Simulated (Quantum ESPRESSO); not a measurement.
# MoSe (P3m1) in Quantum ESPRESSO: a series of runs

Runs on MoSe. Level: PBE. Tasks: band structure.

Everything below comes from runs of Quantum ESPRESSO 7.5. Logs are shortened: lines on timing, memory, paths and dates and some standing lists are left out, and cuts for length are marked.

## Step 1: Starting point

Symmetry: P3m1, No. 156, trigonal system. The conventional cell has a = 3.471 Å, b = 3.471 Å, c = 4.373 Å, α = 90.00°, β = 90.00°, γ = 120.00°. Mo (site symmetry 3m) is surrounded by 3 Se at 2.04 Å. Around Se (site symmetry 3m) lie 3 Mo at 2.04 Å.

The cell was built by a generator and needn't be a form met in nature.

## Step 2: Band structure, PBE

Contents of pw.in:

```
&CONTROL
  calculation = 'scf'
  prefix = 'pwscf'
  outdir = './tmp'
  pseudo_dir = './pseudo'
  tprnfor = .true.
  tstress = .true.
  disk_io = 'low'
/
&SYSTEM
  ibrav = 0
  celldm(1) = 8
  nat = 2
  ntyp = 2
  ecutwfc = 86
  nbnd = 22
  occupations = 'smearing'
  smearing = 'fd'
  degauss = 0.00367493
/
&ELECTRONS
  conv_thr = 4d-10
  electron_maxstep = 120
  mixing_beta = 0.5
/
ATOMIC_SPECIES
Mo    95.9500 Mo.upf
Se    78.9710 Se.upf
CELL_PARAMETERS alat
  0.8198266380551   0.0000000000000   0.0000000000000
 -0.4099133202086   0.7099906959502   0.0000000000000
  0.0000000000000   0.0000000000000   1.0329231989550
ATOMIC_POSITIONS crystal
Mo     0.6666666700    0.3333333300    0.0254445500
Se     0.3333333300    0.6666666700    0.1184304700
K_POINTS automatic
9 9 6 0 0 0
```

Contents of bands.in:

```
&CONTROL
  calculation = 'bands'
  prefix = 'pwscf'
  outdir = './tmp'
  pseudo_dir = './pseudo'
  disk_io = 'low'
  verbosity = 'high'
/
&SYSTEM
  ibrav = 0
  celldm(1) = 8
  nat = 2
  ntyp = 2
  ecutwfc = 86
  nbnd = 22
  occupations = 'smearing'
  smearing = 'fd'
  degauss = 0.00367493
/
&ELECTRONS
  conv_thr = 1d-08
  electron_maxstep = 120
  mixing_beta = 0.5
  diago_full_acc = .true.
  startingwfc = 'random'
/
ATOMIC_SPECIES
Mo    95.9500 Mo.upf
Se    78.9710 Se.upf
CELL_PARAMETERS alat
  0.8198266380551   0.0000000000000   0.0000000000000
 -0.4099133202086   0.7099906959502   0.0000000000000
  0.0000000000000   0.0000000000000   1.0329231989550
ATOMIC_POSITIONS crystal
Mo     0.6666666700    0.3333333300    0.0254445500
Se     0.3333333300    0.6666666700    0.1184304700
K_POINTS crystal
60
 0.0000000000  0.0000000000  0.0000000000 1
 0.0714285714  0.0000000000  0.0000000000 1
 0.1428571429  0.0000000000  0.0000000000 1
 0.2142857143  0.0000000000  0.0000000000 1
 0.2857142857  0.0000000000  0.0000000000 1
 0.3571428571  0.0000000000  0.0000000000 1
 0.4285714286  0.0000000000  0.0000000000 1
 0.5000000000  0.0000000000  0.0000000000 1
 0.4583333333  0.0833333333  0.0000000000 1
 0.4166666667  0.1666666667  0.0000000000 1
 0.3750000000  0.2500000000  0.0000000000 1
 0.3333333333  0.3333333333  0.0000000000 1
 0.2962962963  0.2962962963  0.0000000000 1
 0.2592592593  0.2592592593  0.0000000000 1
 0.2222222222  0.2222222222  0.0000000000 1
 0.1851851852  0.1851851852  0.0000000000 1
 0.1481481481  0.1481481481  0.0000000000 1
 0.1111111111  0.1111111111  0.0000000000 1
 0.0740740741  0.0740740741  0.0000000000 1
 0.0370370370  0.0370370370  0.0000000000 1
 0.0000000000  0.0000000000  0.0000000000 1
 0.0000000000  0.0000000000  0.1000000000 1
 0.0000000000  0.0000000000  0.2000000000 1
 0.0000000000  0.0000000000  0.3000000000 1
 0.0000000000  0.0000000000  0.4000000000 1
 0.0000000000  0.0000000000  0.5000000000 1
 0.0625000000  0.0000000000  0.5000000000 1
 0.1250000000  0.0000000000  0.5000000000 1
 0.1875000000  0.0000000000  0.5000000000 1
 0.2500000000  0.0000000000  0.5000000000 1
 0.3125000000  0.0000000000  0.5000000000 1
 0.3750000000  0.0000000000  0.5000000000 1
 0.4375000000  0.0000000000  0.5000000000 1
 0.5000000000  0.0000000000  0.5000000000 1
 0.4583333333  0.0833333333  0.5000000000 1
 0.4166666667  0.1666666667  0.5000000000 1
 0.3750000000  0.2500000000  0.5000000000 1
 0.3333333333  0.3333333333  0.5000000000 1
 0.2962962963  0.2962962963  0.5000000000 1
 0.2592592593  0.2592592593  0.5000000000 1
 0.2222222222  0.2222222222  0.5000000000 1
 0.1851851852  0.1851851852  0.5000000000 1
 0.1481481481  0.1481481481  0.5000000000 1
 0.1111111111  0.1111111111  0.5000000000 1
 0.0740740741  0.0740740741  0.5000000000 1
 0.0370370370  0.0370370370  0.5000000000 1
 0.0000000000  0.0000000000  0.5000000000 1
 0.5000000000  0.0000000000  0.5000000000 1
 0.5000000000  0.0000000000  0.4000000000 1
 0.5000000000  0.0000000000  0.3000000000 1
 0.5000000000  0.0000000000  0.2000000000 1
 0.5000000000  0.0000000000  0.1000000000 1
 0.5000000000  0.0000000000  0.0000000000 1
 0.3333333333  0.3333333333  0.0000000000 1
 0.3333333333  0.3333333333  0.0833333333 1
 0.3333333333  0.3333333333  0.1666666667 1
 0.3333333333  0.3333333333  0.2500000000 1
 0.3333333333  0.3333333333  0.3333333333 1
 0.3333333333  0.3333333333  0.4166666667 1
 0.3333333333  0.3333333333  0.5000000000 1
```

Potentials or basis: PseudoDojo 0.4.1 SR PBE standard.

Started as:

```console
> OMP_NUM_THREADS=1 pw.x -in pw.in > pw.out
> OMP_NUM_THREADS=1 pw.x -in bands.in > bands.out
```

pw.out:

```text
This program is part of the open-source Quantum ESPRESSO suite
     for quantum simulation of materials; please cite
         "P. Giannozzi et al., J. Phys.:Condens. Matter 21 395502 (2009);
         "P. Giannozzi et al., J. Phys.:Condens. Matter 29 465901 (2017);
         "P. Giannozzi et al., J. Chem. Phys. 152 154105 (2020);
     in publications or presentations arising from this work. More details at

     Message from routine setup:
     using ibrav=0 with symmetry is DISCOURAGED, use correct ibrav instead

     G-vector sticks info
     --------------------
     sticks:   dense  smooth     PW     G-vecs:    dense   smooth      PW
     Sum        1027    1027    301                33199    33199    5235

     Using Slab Decomposition

     bravais-lattice index     =            0
     lattice parameter (alat)  =       8.0000  a.u.
     unit-cell volume          =     307.8312 (a.u.)^3
     number of atoms/cell      =            2
     number of atomic types    =            2
     number of electrons       =        30.00
     number of Kohn-Sham states=           22
     kinetic-energy cutoff     =      86.0000  Ry
     charge density cutoff     =     344.0000  Ry
     scf convergence threshold =      4.0E-10
     mixing beta               =       0.5000
     number of iterations used =            8  plain     mixing
     Exchange-correlation= PBE
                           (   1   4   3   4   0   0   0)

     celldm(1)=   8.000000  celldm(2)=   0.000000  celldm(3)=   0.000000
     celldm(4)=   0.000000  celldm(5)=   0.000000  celldm(6)=   0.000000

     crystal axes: (cart. coord. in units of alat)
               a(1) = (   0.819827   0.000000   0.000000 )
               a(2) = (  -0.409913   0.709991   0.000000 )
               a(3) = (   0.000000   0.000000   1.032923 )

     reciprocal axes: (cart. coord. in units 2 pi/alat)
               b(1) = (  1.219770  0.704235 -0.000000 )
               b(2) = (  0.000000  1.408469  0.000000 )
               b(3) = (  0.000000 -0.000000  0.968126 )

     PseudoPot. # 1 for Mo read from file:
     Mo.upf
     Pseudo is Norm-conserving + core correction, Zval = 14.0
     Generated using ONCVPSP code by D. R. Hamann
     Using radial grid of 1640 points,  6 beta functions with:
                l(1) =   0
                l(2) =   0
                l(3) =   1
                l(4) =   1
                l(5) =   2
                l(6) =   2

     PseudoPot. # 2 for Se read from file:
     Se.upf
     Pseudo is Norm-conserving + core correction, Zval = 16.0
     Generated using ONCVPSP code by D. R. Hamann
     Using radial grid of 1214 points,  6 beta functions with:
                l(1) =   0
                l(2) =   0
                l(3) =   1
                l(4) =   1
                l(5) =   2
                l(6) =   2

     atomic species   valence    mass     pseudopotential
     Mo               14.00    95.95000     Mo( 1.00)
     Se               16.00    78.97100     Se( 1.00)

      6 Sym. Ops. (no inversion) found

   Cartesian axes

     site n.     atom                  positions (alat units)
         1        Mo     tau(   1) = (   0.4099133   0.2366636   0.0262823  )
         2        Se     tau(   2) = (  -0.0000000   0.4733271   0.1223296  )

     number of k points=    62  Fermi-Dirac smearing, width (Ry)=  0.0037
                       cart. coord. in units 2pi/alat
        k(    1) = (   0.0000000   0.0000000   0.0000000), wk =   0.0041152
        k(    2) = (   0.0000000   0.0000000   0.1613544), wk =   0.0082305
        k(    3) = (   0.0000000   0.0000000   0.3227087), wk =   0.0082305
        k(    4) = (   0.0000000   0.0000000  -0.4840631), wk =   0.0041152
        k(    5) = (   0.0000000   0.1564966   0.0000000), wk =   0.0246914
        k(    6) = (   0.0000000   0.1564966   0.1613544), wk =   0.0246914
[... 54 lines left out ...]
        k(   61) = (  -0.2710600  -0.6259863   0.1613544), wk =   0.0493827
        k(   62) = (  -0.2710600  -0.6259863   0.3227087), wk =   0.0493827

     Dense  grid:    33199 G-vectors     FFT dimensions: (  40,  40,  50)

     Initial potential from superposition of free atoms

     starting charge      29.9985, renormalised to      30.0000
     Starting wfcs are   19 randomized atomic wfcs +    3 random wfcs

     Self-consistent Calculation

     iteration #  1     ecut=    86.00 Ry     beta= 0.50
     Davidson diagonalization with overlap
     ethr =  1.00E-02,  avg # of iterations =  6.0

     Threshold (ethr) on eigenvalues was too large:
     Diagonalizing with lowered threshold

     Davidson diagonalization with overlap
     ethr =  3.49E-04,  avg # of iterations =  3.1

     total energy              =    -382.52469344 Ry
     estimated scf accuracy    <       0.11240947 Ry

     iteration #  2     ecut=    86.00 Ry     beta= 0.50
     Davidson diagonalization with overlap
     ethr =  3.75E-04,  avg # of iterations =  2.5

     total energy              =    -382.54588178 Ry
     estimated scf accuracy    <       0.01093892 Ry

     iteration #  3     ecut=    86.00 Ry     beta= 0.50
     Davidson diagonalization with overlap
     ethr =  3.65E-05,  avg # of iterations =  4.3

     total energy              =    -382.54722312 Ry
     estimated scf accuracy    <       0.00212742 Ry

     iteration #  4     ecut=    86.00 Ry     beta= 0.50
     Davidson diagonalization with overlap
     ethr =  7.09E-06,  avg # of iterations =  3.0

     total energy              =    -382.54753259 Ry
     estimated scf accuracy    <       0.00065224 Ry

     iteration #  5     ecut=    86.00 Ry     beta= 0.50
     Davidson diagonalization with overlap
     ethr =  2.17E-06,  avg # of iterations =  2.6

     total energy              =    -382.54763071 Ry
     estimated scf accuracy    <       0.00001458 Ry

     iteration #  6     ecut=    86.00 Ry     beta= 0.50
     Davidson diagonalization with overlap
     ethr =  4.86E-08,  avg # of iterations =  2.0

     total energy              =    -382.54763328 Ry
     estimated scf accuracy    <       0.00000143 Ry

     iteration #  7     ecut=    86.00 Ry     beta= 0.50
     Davidson diagonalization with overlap
     ethr =  4.78E-09,  avg # of iterations =  2.0

     total energy              =    -382.54763353 Ry
     estimated scf accuracy    <       0.00000014 Ry

     iteration #  8     ecut=    86.00 Ry     beta= 0.50
     Davidson diagonalization with overlap
     ethr =  4.54E-10,  avg # of iterations =  2.1

     total energy              =    -382.54763355 Ry
     estimated scf accuracy    <       0.00000001 Ry

     iteration #  9     ecut=    86.00 Ry     beta= 0.50
     Davidson diagonalization with overlap
     ethr =  4.65E-11,  avg # of iterations =  2.1

     total energy              =    -382.54763356 Ry
     estimated scf accuracy    <          1.2E-09 Ry

     iteration # 10     ecut=    86.00 Ry     beta= 0.50
     Davidson diagonalization with overlap
     ethr =  4.04E-12,  avg # of iterations =  2.7

     End of self-consistent calculation

          k = 0.0000 0.0000 0.0000 (  4177 PWs)   bands (ev):

   -48.6825 -37.6342 -37.6342 -37.4927 -37.4844 -37.4844 -23.2310 -23.2310
   -22.6454  -3.9252   5.0814   5.0814   6.8730  10.6945  11.5682  11.5682
    15.9937  18.6243  19.7462  19.7462  23.2405  23.2406

          k = 0.0000 0.0000 0.1614 (  4159 PWs)   bands (ev):

   -48.6825 -37.6342 -37.6342 -37.4927 -37.4844 -37.4844 -23.2310 -23.2310
   -22.6468  -3.9057   5.0861   5.0861   6.6649  11.0243  11.5364  11.5364
    16.0804  18.6080  19.7421  19.7421  22.6786  23.2848

          k = 0.0000 0.0000 0.3227 (  4152 PWs)   bands (ev):

   -48.6825 -37.6342 -37.6342 -37.4926 -37.4844 -37.4844 -23.2308 -23.2308
   -22.6496  -3.8663   5.0955   5.0955   6.3064  11.4742  11.4742  11.6864
    16.3326  18.0813  19.7106  19.7106  22.5741  23.4171

          k = 0.0000 0.0000-0.4841 (  4152 PWs)   bands (ev):

   -48.6824 -37.6342 -37.6342 -37.4926 -37.4844 -37.4844 -23.2308 -23.2308
   -22.6510  -3.8463   5.1002   5.1002   6.1473  11.4438  11.4438  12.0395
    16.6257  17.4556  19.6847  19.6847  22.9751  23.5021

          k = 0.0000 0.1565 0.0000 (  4171 PWs)   bands (ev):

   -48.6806 -37.6327 -37.6289 -37.4944 -37.4845 -37.4842 -23.2796 -23.2436
   -22.6409  -3.7569   4.9891   5.3074   6.8745  10.3971  11.4982  12.1132
    16.4164  18.0278  19.0638  19.1146  22.0566  23.5775

          k = 0.0000 0.1565 0.1614 (  4158 PWs)   bands (ev):

   -48.6806 -37.6327 -37.6289 -37.4943 -37.4845 -37.4842 -23.2795 -23.2436
   -22.6423  -3.7379   4.9913   5.3134   6.6729  10.6672  11.4601  12.1187
    16.5139  18.0554  19.0625  19.1875  21.7462  23.3999

          k = 0.0000 0.1565 0.3227 (  4154 PWs)   bands (ev):

   -48.6805 -37.6327 -37.6289 -37.4943 -37.4845 -37.4842 -23.2794 -23.2434
   -22.6450  -3.6994   5.0033   5.3227   6.3169  11.1757  11.3934  12.1484
    16.7454  17.7563  19.1306  19.1748  21.7696  23.1874

          k = 0.0000 0.1565-0.4841 (  4138 PWs)   bands (ev):

   -48.6805 -37.6327 -37.6289 -37.4943 -37.4845 -37.4842 -23.2793 -23.2433
   -22.6463  -3.6799   5.0144   5.3260   6.1537  11.3647  11.4059  12.1974
    17.0972  17.2092  19.0469  19.2040  22.1744  23.2093
[... 295 lines left out ...]
          k =-0.1355-0.3912 0.3227 (  4145 PWs)   bands (ev):

   -48.6718 -37.6256 -37.6034 -37.5026 -37.4851 -37.4840 -23.4803 -23.3102
   -22.6255  -2.9623   4.9887   6.0866   6.7646  10.9794  11.2709  12.6242
    14.8841  16.1668  17.0737  20.2760  21.4741  22.0989

          k =-0.1355-0.5477 0.1614 (  4135 PWs)   bands (ev):

   -48.6672 -37.6218 -37.5876 -37.5087 -37.4854 -37.4844 -23.5835 -23.3468
   -22.6131  -2.6150   5.1752   6.6750   7.4575  10.9220  11.1364  11.4643
    14.0231  15.1064  16.7050  20.4227  21.4045  22.2152

          k =-0.1355-0.5477 0.3227 (  4151 PWs)   bands (ev):

   -48.6671 -37.6218 -37.5876 -37.5087 -37.4854 -37.4844 -23.5831 -23.3466
   -22.6155  -2.5877   5.1762   6.4776   7.4107  10.9813  11.3152  11.6748
    14.0749  15.1034  16.2395  20.3411  21.7321  22.6229

          k =-0.2711-0.6260 0.1614 (  4138 PWs)   bands (ev):

   -48.6647 -37.6193 -37.5789 -37.5123 -37.4860 -37.4844 -23.5985 -23.4071
   -22.6079  -2.3940   5.8069   6.6748   7.5669   9.8218  11.2457  11.3701
    13.6762  15.0809  17.4345  19.6739  20.4596  22.6066

          k =-0.2711-0.6260 0.3227 (  4137 PWs)   bands (ev):

   -48.6647 -37.6193 -37.5789 -37.5123 -37.4860 -37.4844 -23.5982 -23.4069
   -22.6102  -2.3690   5.7912   6.4982   7.5163   9.8318  11.2583  11.8616
    13.9274  14.9754  16.4284  19.3488  21.2428  23.4464

     the Fermi energy is    11.4355 ev

!    total energy              =    -382.54763356 Ry
     estimated scf accuracy    <          5.0E-11 Ry
     smearing contrib. (-TS)   =      -0.00270615 Ry
     internal energy E=F+TS    =    -382.54492741 Ry

     The total energy is F=E-TS. E is the sum of the following terms:
     one-electron contribution =    -258.83477927 Ry
     hartree contribution      =     137.85132245 Ry
     xc contribution           =     -69.70706055 Ry
     ewald contribution        =    -191.85441004 Ry

     convergence has been achieved in  10 iterations

     Forces acting on atoms (cartesian axes, Ry/au):

     atom    1 type  1   force =     0.00000000    0.00000000   -0.24016819
     atom    2 type  2   force =     0.00000000   -0.00000000    0.24016819

     Total force =     0.339649     Total SCF correction =     0.000025

     Computing stress (Cartesian axis) and pressure

          total   stress  (Ry/bohr**3)                   (kbar)     P=      698.69
   0.00705804   0.00000000   0.00000000         1038.27        0.00        0.00
   0.00000000   0.00705804   0.00000000            0.00     1038.27        0.00
   0.00000000   0.00000000   0.00013273            0.00        0.00       19.52

=------------------------------------------------------------------------------=
   JOB DONE.
=------------------------------------------------------------------------------=
```

It took 2.1 min on 1 thread of Arm Neoverse V2, shared host; peak memory 0.14 GiB.

Results:

- Free energy: -5204.8257 eV
- Pressure: 69.9 GPa
- Largest force: 6.175 eV/Å
- Band gap on the k mesh: none (metal or under the smearing width)

Forces in eV/Å, atoms in the order of the input:
```
Mo   0.000  0.000 -6.175
Se   0.000  0.000  6.175
```

Stress tensor (GPa, compression positive):
```
103.83   0.00   0.00
  0.00 103.83   0.00
  0.00   0.00   1.95
```

Levels at the corners of the path, in eV from the Fermi level:
```tsv
point	band 11	band 12	band 13	band 14	band 15	band 16	band 17	band 18	band 19	band 20
Γ	-6.35	-6.35	-4.56	-0.74	0.13	0.13	4.56	7.19	8.31	8.31
M	-6.35	-4.09	-3.78	-0.66	-0.47	0.00	2.39	2.43	5.63	8.27
K	-4.74	-4.59	-4.52	-2.33	-0.28	0.35	1.71	3.73	7.82	7.85
Γ	-6.35	-6.35	-4.56	-0.74	0.13	0.13	4.56	7.19	8.31	8.31
A	-6.34	-6.34	-5.29	0.01	0.01	0.60	5.19	6.02	8.25	8.25
L	-6.41	-4.49	-3.79	-0.44	-0.13	0.23	2.44	2.52	4.81	7.99
H	-5.13	-4.68	-4.50	-2.37	0.20	0.98	2.30	3.70	4.23	7.36
A	-6.34	-6.34	-5.29	0.01	0.01	0.60	5.19	6.02	8.25	8.25
L	-6.41	-4.49	-3.79	-0.44	-0.13	0.23	2.44	2.52	4.81	7.99
M	-6.35	-4.09	-3.78	-0.66	-0.47	0.00	2.39	2.43	5.63	8.27
K	-4.74	-4.59	-4.52	-2.33	-0.28	0.35	1.71	3.73	7.82	7.85
H	-5.13	-4.68	-4.50	-2.37	0.20	0.98	2.30	3.70	4.23	7.36
```

Caveat: the pressure on the cell as given is tens of GPa; this functional lacks dispersion, which binds the layers, so the pressure and a relaxed spacing across them are unreliable; forces of over 1 eV/Å show positions far from the minimum, so gaps and moduli don't describe the material at rest.

## Step 3: Band structure, PBE, spin-orbit coupling, no magnetisation

pw.in: that of step 2 with these lines changed.

```diff
@@ -15,3 +15,3 @@
   ecutwfc = 86
-  nbnd = 22
+  nbnd = 44
   occupations = 'smearing'
@@ -19,2 +19,4 @@
   degauss = 0.00367493
+  noncolin = .true.
+  lspinorb = .true.
 /
```

bands.in: that of step 2 with these lines changed.

```diff
@@ -14,3 +14,3 @@
   ecutwfc = 86
-  nbnd = 22
+  nbnd = 44
   occupations = 'smearing'
@@ -18,2 +18,4 @@
   degauss = 0.00367493
+  noncolin = .true.
+  lspinorb = .true.
 /
```

Potentials or basis: PseudoDojo 0.4 FR PBE standard.

Started as:

```console
> OMP_NUM_THREADS=1 pw.x -in pw.in > pw.out
> OMP_NUM_THREADS=1 pw.x -in bands.in > bands.out
```

Wall time 11 min (1 thread of Arm Neoverse V2, shared host); peak memory 0.47 GiB.

Results (log left out):

- Free energy: -5204.0853 eV
- Pressure: 70.1 GPa
- Largest force: 6.199 eV/Å
- Band gap on the k mesh: none (metal or under the smearing width)

Forces in eV/Å, atoms in the order of the input:
```
Mo   0.000  0.000 -6.199
Se   0.000  0.000  6.199
```

Stress tensor (GPa, compression positive):
```
104.14   0.00   0.00
  0.00 104.14   0.00
  0.00   0.00   2.06
```

Levels at the corners of the path, in eV from the Fermi level:
| point | band 27 | band 28 | band 29 | band 30 | band 31 | band 32 | band 33 | band 34 |
| --- | --- | --- | --- | --- | --- | --- | --- | --- |
| Γ | -0.75 | -0.75 | 0.09 | 0.09 | 0.17 | 0.17 | 4.55 | 4.55 |
| M | -0.67 | -0.67 | -0.47 | -0.47 | 0.00 | 0.00 | 2.38 | 2.38 |
| K | -2.40 | -2.29 | -0.28 | -0.28 | 0.33 | 0.36 | 1.68 | 1.73 |
| Γ | -0.75 | -0.75 | 0.09 | 0.09 | 0.17 | 0.17 | 4.55 | 4.55 |
| A | -0.04 | -0.04 | 0.04 | 0.04 | 0.61 | 0.61 | 5.18 | 5.18 |
| L | -0.46 | -0.46 | -0.13 | -0.13 | 0.23 | 0.23 | 2.43 | 2.43 |
| H | -2.42 | -2.33 | 0.17 | 0.21 | 0.97 | 0.99 | 2.26 | 2.34 |
| A | -0.04 | -0.04 | 0.04 | 0.04 | 0.61 | 0.61 | 5.18 | 5.18 |
| L | -0.46 | -0.46 | -0.13 | -0.13 | 0.23 | 0.23 | 2.43 | 2.43 |
| M | -0.67 | -0.67 | -0.47 | -0.47 | 0.00 | 0.00 | 2.38 | 2.38 |
| K | -2.40 | -2.29 | -0.28 | -0.28 | 0.33 | 0.36 | 1.68 | 1.73 |
| H | -2.42 | -2.33 | 0.17 | 0.21 | 0.97 | 0.99 | 2.26 | 2.34 |

Caveat: the pressure on the cell as given is tens of GPa; this functional lacks dispersion, which binds the layers, so the pressure and a relaxed spacing across them are unreliable; forces of over 1 eV/Å show positions far from the minimum, so gaps and moduli don't describe the material at rest.
